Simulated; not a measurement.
# ScAs3W: a trial structure relaxed, part 2 of 3

Where does this trial cell of ScAs3W go when cell and atoms are let free?

DFT PBE, scalar-relativistic, plane waves, PAW.

**4. Spin check on a coarse mesh**

Contents of input.yaml:

```yaml
crystal:
  lattice:
    - [4.8855189997, 0.0, 0.0]
    - [0.0, 4.8855189997, 0.0]
    - [0.0, 0.0, 4.8855189997]
  atoms:
    - { symbol: Sc, position: [0.0, 0.0, 0.0], spin: 1.0 }
    - { symbol: As, position: [0.0, 0.5, 0.5] }
    - { symbol: As, position: [0.5, 0.0, 0.5] }
    - { symbol: As, position: [0.5, 0.5, 0.0] }
    - { symbol: W, position: [0.5, 0.5, 0.5] }
basis:
  ecutwfc: 420
kpoints:
  mp_grid: { grid: [4, 4, 4] }
hamiltonian:
  xc: pbe
scf:
  occupations: { method: gaussian, width: 0.1 }
  lower_state_search: "off"
output:
  forces: true
  stress: true
  eigenvalues: true
  populations: true
magnetization:
  spin_polarized: true
```

The run is started by

```bash
dft run input.yaml --threads 1 --pin off --max-ram 2048MiB --backend cpu --events-out ev --progress --plain --runs-dir out
```

Standard output, cut to the lines that bear on the results:

```text
[...]
SCF converged after 20 iterations
Magnetization: 0.0000 μB (35.0000 up, 35.0000 down)
Absolute magnetization: 0.0000 μB (∫|ρ↑−ρ↓|, with the PAW one-centre terms)
Spin contamination: 0.0000 ħ² per cell (⟨S²⟩ above its minimum at these occupations)
[...]
        0.000000       0.078724       0.000000
        0.000000       0.000000       0.078724
  P = ⅓ Tr σ = 0.0787 GPa (0.787 kbar)
--- Band table (eV; the first three rows and the last of 20) ---
[...]
--- Löwdin populations: 5 sites ---
  site symbol       q [e]    m [muB]
     0     Sc     10.1385     0.0000
     1     As     15.3122     0.0000
     2     As     15.3122     0.0000
     3     As     15.3122     0.0000
     4      W     13.7047     0.0000
  spilling = 0.003146 (of n_electrons = 70.000000)
```

Wall time 13 s (1 thread of Arm Neoverse V2, shared host); peak memory 0.44 GiB.

Per atom:

```csv
atom,Löwdin electrons
Sc1,10.14
As2,15.31
As3,15.31
As4,15.31
W5,13.70
```

The Löwdin counts miss 0.22 of the 70 electrons, which the atomic orbitals do not span, so they are no charges.

The same cell is solved with trial moments on Sc. The largest site moment that stays is 0.00 μB and the cell's total 0.00 μB. The workflow keeps spin only above 0.25 μB on a site, so the next run goes without spin.

**5. Relaxation on the finer mesh**

The end of the coarse run is made exact in the group found at a tolerance of 0.06 Å and reduced to its primitive cell.

Contents of input.yaml:

```yaml
crystal:
  lattice:
    - [4.8855189997, 0.0, 0.0]
    - [0.0, 4.8855189997, 0.0]
    - [0.0, 0.0, 4.8855189997]
  atoms:
    - { symbol: Sc, position: [0.0, 0.0, 0.0] }
    - { symbol: As, position: [0.0, 0.5, 0.5] }
    - { symbol: As, position: [0.5, 0.0, 0.5] }
    - { symbol: As, position: [0.5, 0.5, 0.0] }
    - { symbol: W, position: [0.5, 0.5, 0.5] }
basis:
  ecutwfc: 420
kpoints:
  mp_grid: { grid: [8, 8, 8] }
hamiltonian:
  xc: pbe
scf:
  occupations: { method: gaussian, width: 0.1 }
output:
  forces: true
  stress: true
  eigenvalues: true
  write_density: true
  write_potential: true
  elf: true
  volumetric_format: npy
relax:
  adjacent_minimum: "off"
  f_tol: 0.01
  max_steps: 80
  cell: { stress_tol: 0.05 }
```

The run is started by

```bash
dft run input.yaml --threads 1 --pin off --max-ram 2048MiB --backend cpu --events-out ev --progress --plain --runs-dir out
```

Standard output:

```text
Warning: RAYON_NUM_THREADS=1 ignored (pool sized by the plan → 1); use --threads N
[... 10 set-up lines as earlier in the session ...]
Crystal: 5 atoms, lattice volume = 116.609 Å³
Basis set: ecut = 420 eV, 2301 PW (Γ), exchange–correlation on 72×72×72 points (8 copies of the dense FFT grid, shifted against one another)
Bands: 42, of which v1, the nominal top of the filled ones, is band 35 counted from 1 (34 counted from 0)
[... 1 set-up line as earlier in the session ...]
Space group: Pm-3m (ITA 221), of the structure as read, at distance tolerance 4.9e-5 Å
k-points: 35 of 512
[... 10 set-up lines as earlier in the session ...]
SCF iter   1: F=—  HF=-27087.469827 eV  |F-HF|=—  |Δ(HF+E_count)|=         —  Δρ=4.50e-3  dr2=5.01e-2  ethr=1.77e-3  ⟨swp⟩=5.8  Hψ=5021  notcnv=0
preconditioner: auto → Kerker (q_TF=auto, 2.506 Å⁻¹)  [metal: Δε(μ)=0.009 eV  Ē_g=6.040 eV  σ=0.100 eV  W_gap=0.05  n_scr=26 (ndim 8)  ℏωp=16.8 eV  f_vac=0.000  D(μ)=4.69/eV (n_scr^D=32)]
SCF iter   2: F=—  HF=-27087.466066 eV  |F-HF|=—  |Δ(HF+E_count)|=   3.76e-3  Δρ=2.99e-3  dr2=2.31e-2  ethr=7.16e-5  ⟨swp⟩=1.0  Hψ=1750  notcnv=0
SCF iter   3: F=—  HF=-27087.461848 eV  |F-HF|=—  |Δ(HF+E_count)|=   4.22e-3  Δρ=5.87e-4  dr2=5.80e-4  ethr=3.30e-5  ⟨swp⟩=2.0  Hψ=1852  notcnv=0
SCF iter   4: F=—  HF=-27087.461719 eV  |F-HF|=—  |Δ(HF+E_count)|=   1.29e-4  Δρ=3.51e-4  dr2=1.80e-4  ethr=8.28e-7  ⟨swp⟩=2.0  Hψ=2206  notcnv=0
SCF iter   5: F=—  HF=-27087.461735 eV  |F-HF|=—  |Δ(HF+E_count)|=   1.62e-5  Δρ=1.31e-4  dr2=7.59e-5  ethr=2.57e-7  ⟨swp⟩=2.0  Hψ=1745  notcnv=0
SCF iter   6: F=—  HF=-27087.461718 eV  |F-HF|=—  |Δ(HF+E_count)|=   1.71e-5  Δρ=3.53e-5  dr2=4.18e-6  ethr=1.08e-7  ⟨swp⟩=1.8  Hψ=1570  notcnv=0  defer=1
SCF iter   7: F=—  HF=-27087.461718 eV  |F-HF|=—  |Δ(HF+E_count)|=   2.27e-7  Δρ=9.22e-6  dr2=1.22e-7  ethr=5.97e-9  ⟨swp⟩=2.0  Hψ=1850  notcnv=0  defer=1
SCF iter   8: F=-27087.461718 eV  HF=-27087.461718 eV  |F-HF|=2.84e-9  |Δ(HF+E_count)|=   9.28e-8  Δρ=2.10e-6  dr2=4.77e-9  ethr=1.43e-10  ⟨swp⟩=10.4  Hψ=8360  notcnv=0
the search or the solves at the SCF's close seem to have found levels that the self-consistency loop had missed (the run counts 3). By its estimate they hold under 1e-12 electrons; where the run keeps them, the occupations were computed again with them
SCF 1 converged in 8 iterations: F = -27087.461718 eV  dr2 = 4.77e-9
relax step   1: F+E_penalty+E_count = -27087.46171815 eV  Δ(F+E_penalty+E_count) = +0.000e0 eV  max|allowed force component| = 2.908e-29 eV/Å  Δτ_max = 0.0000 Å  P = +0.339 GPa  Ω = 116.609 Å³  (8 SCF iters, dr2 threshold 1.00e-7 eV, accepted)
Crystal: 5 atoms, lattice volume = 117.199 Å³
[... 2 set-up lines as earlier in the session ...]
iter 1 solved again at ethr=4.21e-7 eV; its pass at ethr=3.10e-3 eV (dr2=2.95e-4 eV) is discarded
SCF iter   1: F=—  HF=-27087.462046 eV  |F-HF|=—  |Δ(HF+E_count)|=         —  Δρ=3.10e-4  dr2=2.64e-4  ethr=4.21e-7  ⟨swp⟩=2.0  Hψ=6313  notcnv=0
preconditioner: auto → Kerker (q_TF=auto, 2.504 Å⁻¹)  [metal: Δε(μ)=0.012 eV  Ē_g=5.993 eV  σ=0.100 eV  W_gap=0.07  n_scr=26 (ndim 8)  ℏωp=16.8 eV  f_vac=0.000  D(μ)=4.92/eV (n_scr^D=32)]
SCF iter   2: F=—  HF=-27087.462005 eV  |F-HF|=—  |Δ(HF+E_count)|=   4.10e-5  Δρ=1.54e-4  dr2=6.30e-5  ethr=3.77e-7  ⟨swp⟩=1.8  Hψ=1537  notcnv=0
SCF iter   3: F=—  HF=-27087.461993 eV  |F-HF|=—  |Δ(HF+E_count)|=   1.18e-5  Δρ=3.26e-5  dr2=1.87e-6  ethr=9.00e-8  ⟨swp⟩=2.0  Hψ=1728  notcnv=0
iter 4 did not close the SCF: its close was put off for the readings that it lacked (scf_convergence_deferred on its scf_iter line)
SCF iter   4: F=-27087.461993 eV  HF=-27087.461993 eV  |F-HF|=2.50e-8  |Δ(HF+E_count)|=   1.74e-7  Δρ=9.12e-6  dr2=1.47e-7  ethr=2.67e-9  ⟨swp⟩=2.0  Hψ=1890  notcnv=0
iter 5 did not close the SCF: its close was put off for the readings that it lacked (scf_convergence_deferred on its scf_iter line)
SCF iter   5: F=-27087.461993 eV  HF=-27087.461993 eV  |F-HF|=4.45e-8  |Δ(HF+E_count)|=   1.95e-8  Δρ=3.77e-6  dr2=2.64e-8  ethr=2.10e-10  ⟨swp⟩=2.0  Hψ=2399  notcnv=0
SCF iter   6: F=-27087.461993 eV  HF=-27087.461993 eV  |F-HF|=5.24e-10  |Δ(HF+E_count)|=   1.72e-8  Δρ=1.69e-6  dr2=4.08e-9  ethr=3.78e-11  ⟨swp⟩=5.3  Hψ=8604  notcnv=0
SCF 2 converged in 6 iterations: F = -27087.461993 eV  dr2 = 4.08e-9
relax step   2: F+E_penalty+E_count = -27087.46199263 eV  Δ(F+E_penalty+E_count) = -2.745e-4 eV  max|allowed force component| = 3.287e-30 eV/Å  Δτ_max = 0.0000 Å  P = -0.134 GPa  Ω = 117.199 Å³  energy of the carried Pulay correction = -9.916e-5 eV  (6 SCF iters, dr2 threshold 2.87e-7 eV, accepted)
Crystal: 5 atoms, lattice volume = 117.031 Å³
iter 1 solved again at ethr=3.21e-8 eV; its pass at ethr=3.10e-3 eV (dr2=2.25e-5 eV) is discarded
SCF iter   1: F=—  HF=-27087.462103 eV  |F-HF|=—  |Δ(HF+E_count)|=         —  Δρ=8.67e-5  dr2=2.05e-5  ethr=3.21e-8  ⟨swp⟩=2.0  Hψ=6288  notcnv=0
preconditioner: auto → Kerker (q_TF=auto, 2.504 Å⁻¹)  [metal: Δε(μ)=0.013 eV  Ē_g=5.997 eV  σ=0.100 eV  W_gap=0.07  n_scr=26 (ndim 8)  ℏωp=16.8 eV  f_vac=0.000  D(μ)=4.93/eV (n_scr^D=32)]
SCF iter   2: F=—  HF=-27087.462092 eV  |F-HF|=—  |Δ(HF+E_count)|=   1.10e-5  Δρ=4.36e-5  dr2=4.96e-6  ethr=2.93e-8  ⟨swp⟩=1.7  Hψ=1535  notcnv=0
SCF iter   3: F=—  HF=-27087.462091 eV  |F-HF|=—  |Δ(HF+E_count)|=   9.34e-7  Δρ=9.03e-6  dr2=1.40e-7  ethr=7.09e-9  ⟨swp⟩=2.0  Hψ=1725  notcnv=0
iter 4 did not close the SCF: its close was put off for the readings that it lacked (scf_convergence_deferred on its scf_iter line)
SCF iter   4: F=-27087.462091 eV  HF=-27087.462091 eV  |F-HF|=4.91e-9  |Δ(HF+E_count)|=   1.24e-8  Δρ=2.49e-6  dr2=1.05e-8  ethr=2.00e-10  ⟨swp⟩=2.7  Hψ=2381  notcnv=0
iter 5 did not close the SCF: its close was put off for the readings that it lacked (scf_convergence_deferred on its scf_iter line)
SCF iter   5: F=-27087.462091 eV  HF=-27087.462091 eV  |F-HF|=3.06e-9  |Δ(HF+E_count)|=  6.69e-10  Δρ=1.38e-6  dr2=3.66e-9  ethr=1.50e-11  ⟨swp⟩=2.0  Hψ=2405  notcnv=0
SCF iter   6: F=-27087.462091 eV  HF=-27087.462091 eV  |F-HF|=7.28e-12  |Δ(HF+E_count)|=  8.88e-10  Δρ=4.78e-7  dr2=3.25e-10  ethr=5.22e-12  ⟨swp⟩=5.0  Hψ=8132  notcnv=0
SCF 3 converged in 6 iterations: F = -27087.462091 eV  dr2 = 3.25e-10
relax step   3: F+E_penalty+E_count = -27087.46209124 eV  Δ(F+E_penalty+E_count) = -9.861e-5 eV  max|allowed force component| = 7.994e-30 eV/Å  Δτ_max = 0.0000 Å  P = -0.001 GPa  Ω = 117.031 Å³  energy of the carried Pulay correction = -7.104e-5 eV  (6 SCF iters, dr2 threshold 4.47e-8 eV, accepted)
[... 1 set-up line as earlier in the session ...]
iter 1 solved again at ethr=2.06e-7 eV; its pass at ethr=3.10e-3 eV (dr2=1.44e-4 eV) is discarded
SCF iter   1: F=—  HF=-27087.462170 eV  |F-HF|=—  |Δ(HF+E_count)|=         —  Δρ=2.37e-5  dr2=1.80e-8  ethr=2.06e-7  ⟨swp⟩=3.0  Hψ=8550  notcnv=0
eigensolver tolerance schedule: the retry pair's looser diagonalisation over-reported the residual by 8018.65 of it (diagonalisation noise at 1.14 of the residual, at the tolerance the schedule requests for it); recorded, not acted on — ethr = c·dr2/N_el stays at c = 1.0e-1
SCF iter   2: F=—  HF=-27087.462166 eV  |F-HF|=—  |Δ(HF+E_count)|=   3.90e-6  Δρ=1.21e-5  dr2=5.68e-9  ethr=2.57e-11  ⟨swp⟩=3.0  Hψ=3046  notcnv=0
SCF iter   3: F=—  HF=-27087.462168 eV  |F-HF|=—  |Δ(HF+E_count)|=   1.44e-6  Δρ=2.02e-6  dr2=3.20e-10  ethr=8.12e-12  ⟨swp⟩=2.7  Hψ=2430  notcnv=0
iter 4 did not close the SCF: its close was put off for the readings that it lacked (scf_convergence_deferred on its scf_iter line)
SCF iter   4: F=-27087.462168 eV  HF=-27087.462168 eV  |F-HF|=1.60e-10  |Δ(HF+E_count)|=   3.88e-8  Δρ=2.34e-7  dr2=4.68e-11  ethr=1.00e-12  ⟨swp⟩=2.0  Hψ=2099  notcnv=0
iter 5 did not close the SCF: its close was put off for the readings that it lacked (scf_convergence_deferred on its scf_iter line)
SCF iter   5: F=-27087.462168 eV  HF=-27087.462168 eV  |F-HF|=1.09e-11  |Δ(HF+E_count)|=  1.82e-10  Δρ=5.72e-8  dr2=6.65e-12  ethr=1.00e-12  ⟨swp⟩=1.0  Hψ=1470  notcnv=0
iter 6 did not close the SCF: its close was put off for the readings that it lacked (scf_convergence_deferred on its scf_iter line)
SCF iter   6: F=-27087.462168 eV  HF=-27087.462168 eV  |F-HF|=0.00e0  |Δ(HF+E_count)|=    0.00e0  Δρ=2.64e-8  dr2=1.39e-12  ethr=1.00e-12  ⟨swp⟩=1.0  Hψ=1470  notcnv=0
iter 7 did not close the SCF: its close was put off for the readings that it lacked (scf_convergence_deferred on its scf_iter line)
SCF iter   7: F=-27087.462168 eV  HF=-27087.462168 eV  |F-HF|=3.64e-12  |Δ(HF+E_count)|=    0.00e0  Δρ=6.21e-9  dr2=4.44e-14  ethr=1.00e-12  ⟨swp⟩=1.0  Hψ=1470  notcnv=0
SCF iter   8: F=-27087.462168 eV  HF=-27087.462168 eV  |F-HF|=3.64e-12  |Δ(HF+E_count)|=  1.09e-11  Δρ=1.33e-9  dr2=2.30e-15  ethr=1.00e-12  ⟨swp⟩=3.0  Hψ=4584  notcnv=0
SCF 4 converged in 8 iterations: F = -27087.462168 eV  dr2 = 2.30e-15
relax step   4: F+E_penalty+E_count = -27087.46216757 eV  Δ(F+E_penalty+E_count) = -7.633e-5 eV  max|allowed force component| = 2.711e-29 eV/Å  Δτ_max = 0.0000 Å  P = -0.001 GPa  Ω = 117.031 Å³  stress off target by 6.96e-4 GPa  SCF on the basis re-selected at this cell (its energy is not comparable with the rows above)  (8 SCF iters)
basis re-selected at this cell: Δ(F+E_penalty+E_count) = -7.633e-5 eV, ΔP = +0.000 GPa vs the last step (what re-selecting the basis moved, of the pressure what is left beyond the Pulay correction that the steps carried, after the strain that the cell walked since its last selection, with what the two solves' SCF thresholds leave and, on support functions, any second-order correction that the steps lacked; it is no measure of the basis error at this ecutwfc). This SCF's stress stands 6.96e-4 GPa from its target on what of the cell is left free (relax.cell.stress_tol is 5.00e-2 GPa) and its largest allowed force component is 2.71e-29 eV/Å (relax.f_tol is 1.00e-2 eV/Å): within both
SCF converged after 8 iterations
Free energy (F): -27087.462168 eV
Harris-Foulkes:  -27087.462168 eV  (|F-HF|=3.64e-12)
Internal energy: -27087.437524 eV  (E = F + TS)
E sigma→0 (E₀):  -27087.449846 eV
Entropy (-TS):   -0.024644 eV (-4.929 meV/atom)
Fermi energy:    10.870329 eV
--- Per-component energies (eV) ---
  E_band       = -1098.731677
  E_kinetic    = 1017.714984
  E_local      = -7671.946348  (includes V_loc(G=0)·N_el)
  E_nonlocal   = -1927.265313
  E_hartree    = 3814.871145
  E_xc         = -607.256366
  E_vxc        = -603.364892  (∫ρ·V_xc dr)
  E_paw        = -15022.786368  (= ΣΔE_a)
  E_vpaw       = 456.387614  (= ΣTr[D̂ρ^β])
  E_aug_tail   = -0.000016  (compensation charges beyond the density's cutoff)
  E_ewald      = -6690.769241
  E_smearing   = -0.024644  (= −TS)
  E_closure    = -0.000000  (closes the sum)
  Σ components = -27087.462168   (vs F -27087.462168, Δ=0.00e0)
--- Forces (eV/Å), atoms counted from 1 ---
  atom   1  Sc    -0.00000000     0.00000000    -0.00000000
  atom   2  As    -0.00000000    -0.00000000     0.00000000
  atom   3  As     0.00000000     0.00000000     0.00000000
  atom   4  As     0.00000000     0.00000000    -0.00000000
  atom   5  W      0.00000000     0.00000000    -0.00000000
  max |Σ_I F_I| component: 3.27e-29 eV/Å
--- Stress (GPa, compression-positive) ---
       -0.000696      -0.000000      -0.000000
       -0.000000      -0.000696      -0.000000
       -0.000000      -0.000000      -0.000696
  P = ⅓ Tr σ = -0.0007 GPa (-0.007 kbar)
--- Band table (eV; the first three rows and the last of 35) ---
  k-point 0: bands = ["-63.7569", "-40.4304", "-28.0842", "-28.0842", "-28.0842", "-24.9242", "-24.9242", "-24.9242", "-24.9233", "-24.9233", "-24.9177", "-24.8613", "-24.8611", "-24.8611", "-24.8547", "-24.8547", "-24.8547", "-24.8418", "-24.8418", "-24.8418", "-19.0117", "-19.0117", "-19.0117", "-2.1143", "0.1496", "0.1496", "6.8083", "6.8083", "6.8083", "9.1275", "9.1275", "9.1275", "10.2664", "10.2664", "10.2664", "10.7363", "10.7363", "10.8118", "11.4856", "11.4856", "11.4856", "11.5011"]
  k-point 1: bands = ["-63.7569", "-40.4304", "-28.0898", "-28.0843", "-28.0843", "-24.9242", "-24.9242", "-24.9242", "-24.9233", "-24.9231", "-24.9178", "-24.8613", "-24.8611", "-24.8547", "-24.8541", "-24.8541", "-24.8541", "-24.8421", "-24.8421", "-24.8418", "-19.0120", "-19.0117", "-19.0117", "-2.0376", "0.1364", "0.1593", "6.5670", "6.8321", "6.8321", "8.7487", "8.7487", "9.1481", "9.7390", "10.2921", "10.6027", "10.6027", "10.9455", "11.2490", "11.2525", "11.4001", "11.4001", "11.4546"]
  k-point 2: bands = ["-63.7568", "-40.4304", "-28.1033", "-28.0848", "-28.0848", "-24.9242", "-24.9242", "-24.9242", "-24.9233", "-24.9226", "-24.9184", "-24.8613", "-24.8611", "-24.8547", "-24.8523", "-24.8523", "-24.8430", "-24.8430", "-24.8418", "-24.8372", "-19.0127", "-19.0116", "-19.0116", "-1.8321", "0.0850", "0.1829", "6.1068", "6.9105", "6.9105", "8.1731", "8.1731", "9.0812", "9.1482", "9.2002", "10.7800", "10.7800", "11.1179", "11.3776", "11.7962", "11.8405", "11.8405", "11.9955"]
  k-point 34: bands = ["-63.7565", "-40.4303", "-28.1248", "-28.1248", "-28.1248", "-24.9262", "-24.9231", "-24.9231", "-24.9215", "-24.9215", "-24.9215", "-24.8482", "-24.8482", "-24.8482", "-24.8465", "-24.8465", "-24.8465", "-24.8104", "-24.8104", "-24.8104", "-19.0132", "-19.0132", "-19.0132", "0.2135", "0.2135", "0.2135", "3.8901", "5.5943", "5.5943", "5.5943", "6.2549", "6.2549", "10.7457", "11.5259", "11.5259", "11.5259", "11.5765", "11.5765", "12.0534", "12.0534", "12.0534", "12.4125"]
--- Relaxed structure (3 steps of the walk, 3 accepted, 1 SCFs on fresh bases) ---
  F+E_penalty+E_count = -27087.46216757 eV   max|allowed force component| = 2.711e-29 eV/Å   (the final SCF, on the basis selected at the relaxed cell)
  cell:  # Å, volume = 117.0314 Å³
    - [4.891410901781062, -6.419766481290786e-35, -4.81482486096809e-35]
    - [-3.209883240645394e-35, 4.891410901781062, -8.024708101613482e-35]
    - [-1.1234591342258874e-34, -8.024708101613482e-35, 4.891410901781062]
  atoms:
    - { symbol: Sc, position: [-1.6425497688283993e-37, -7.956100440933303e-38, 5.440946107916354e-37] }
    - { symbol: As, position: [-1.6425497689180662e-37, 0.5, 0.5] }
    - { symbol: As, position: [0.5, 3.849726023191609e-39, 0.5] }
    - { symbol: As, position: [0.5, 0.5, -1.2319123262972035e-37] }
    - { symbol: W, position: [0.5, 0.5, 0.5] }
```

It took 40 s on 1 thread of Arm Neoverse V2, shared host; peak memory 0.48 GiB.

Step by step:

```csv
step,E - E(step 1) (eV/cell),largest force component (eV/Å),pressure (GPa),volume (Å³)
1,0.0000,0.0000,0.34,116.61
2,-0.0003,0.0000,-0.13,117.20
3,-0.0004,0.0000,0.00,117.03
4,-0.0004,0.0000,0.00,117.03
```

Step 1 is the start. Step 4 repeats the geometry before it on a plane-wave basis chosen anew for that cell, so its energy need not be comparable with the rows above.

|  | before | after | change |
| --- | --- | --- | --- |
| a (Å) | 4.886 | 4.891 | +0.1 % |
| b (Å) | 4.886 | 4.891 | +0.1 % |
| c (Å) | 4.886 | 4.891 | +0.1 % |
| volume (Å³/atom) | 23.32 | 23.41 | +0.4 % |
| shortest distance (Å) | 2.443 | 2.446 | +0.1 % |
| space group (0.01 Å) | Pm-3m | Pm-3m | same |

Forces and stress were held to the start's 48 operations: a distortion of lower symmetry was not tested.

Density in a lattice plane of the grid's cell (edges 4.89 and 4.89 Å, at 0.500 of the third edge), which holds As and W.

Values in e/Å³, 12 rows by 12 columns:
```
 0.05  0.05  0.08  0.20  0.63  3.83  9.55  3.83  0.63  0.20  0.08  0.05
 0.08  0.08  0.09  0.16  0.36  0.74  1.06  0.74  0.36  0.16  0.09  0.08
 0.23  0.20  0.16  0.17  0.27  0.47  0.59  0.47  0.27  0.17  0.16  0.20
 0.97  0.63  0.36  0.27  0.40  1.09  1.70  1.09  0.40  0.27  0.36  0.63
10.72  3.83  0.74  0.47  1.09  3.78  4.96  3.78  1.09  0.47  0.74  3.83
29.48  9.55  1.06  0.59  1.70  4.96  4.35  4.96  1.70  0.59  1.06  9.55
10.72  3.83  0.74  0.47  1.09  3.78  4.96  3.78  1.09  0.47  0.74  3.83
 0.97  0.63  0.36  0.27  0.40  1.09  1.70  1.09  0.40  0.27  0.36  0.63
 0.23  0.20  0.16  0.17  0.27  0.47  0.59  0.47  0.27  0.17  0.16  0.20
 0.08  0.08  0.09  0.16  0.36  0.74  1.06  0.74  0.36  0.16  0.09  0.08
 0.05  0.05  0.08  0.20  0.63  3.83  9.55  3.83  0.63  0.20  0.08  0.05
 0.04  0.05  0.08  0.23  0.97 10.72 29.48 10.72  0.97  0.23  0.08  0.05
```
Columns run along the first of these edges and rows up along the second, over one cell in 12 and 12 even steps from the bottom left corner. Atoms in the plane (fractional): As at (1.00, 0.50), As at (0.50, 1.00), W at (0.50, 0.50).

ELF in the same plane.

Values, 12 rows by 12 columns:
```
0.12 0.12 0.22 0.52 0.63 0.49 0.32 0.49 0.63 0.52 0.22 0.12
0.27 0.22 0.19 0.37 0.62 0.69 0.71 0.69 0.62 0.37 0.19 0.22
0.57 0.52 0.37 0.29 0.38 0.44 0.46 0.44 0.38 0.29 0.37 0.52
0.60 0.63 0.62 0.38 0.21 0.35 0.47 0.35 0.21 0.38 0.62 0.63
0.29 0.49 0.69 0.44 0.35 0.68 0.58 0.68 0.35 0.44 0.69 0.49
0.27 0.32 0.71 0.46 0.47 0.58 0.09 0.58 0.47 0.46 0.71 0.32
0.29 0.49 0.69 0.44 0.35 0.68 0.58 0.68 0.35 0.44 0.69 0.49
0.60 0.63 0.62 0.38 0.21 0.35 0.47 0.35 0.21 0.38 0.62 0.63
0.57 0.52 0.37 0.29 0.38 0.44 0.46 0.44 0.38 0.29 0.37 0.52
0.27 0.22 0.19 0.37 0.62 0.69 0.71 0.69 0.62 0.37 0.19 0.22
0.12 0.12 0.22 0.52 0.63 0.49 0.32 0.49 0.63 0.52 0.22 0.12
0.10 0.12 0.27 0.57 0.60 0.29 0.27 0.29 0.60 0.57 0.27 0.12
```
Columns run along the first of these edges and rows up along the second, over one cell in 12 and 12 even steps from the bottom left corner. Atoms in the plane (fractional): As at (1.00, 0.50), As at (0.50, 1.00), W at (0.50, 0.50).

Both are smooth fields of the valence electrons: close to the nuclei they are not physical.

The highest ELF values outside the cores: 0.71 on the As–W line, 0.8 Å from As; 0.63 in the shell around As, 1.0 Å from As.

(Part 2 of 3 ends here.)
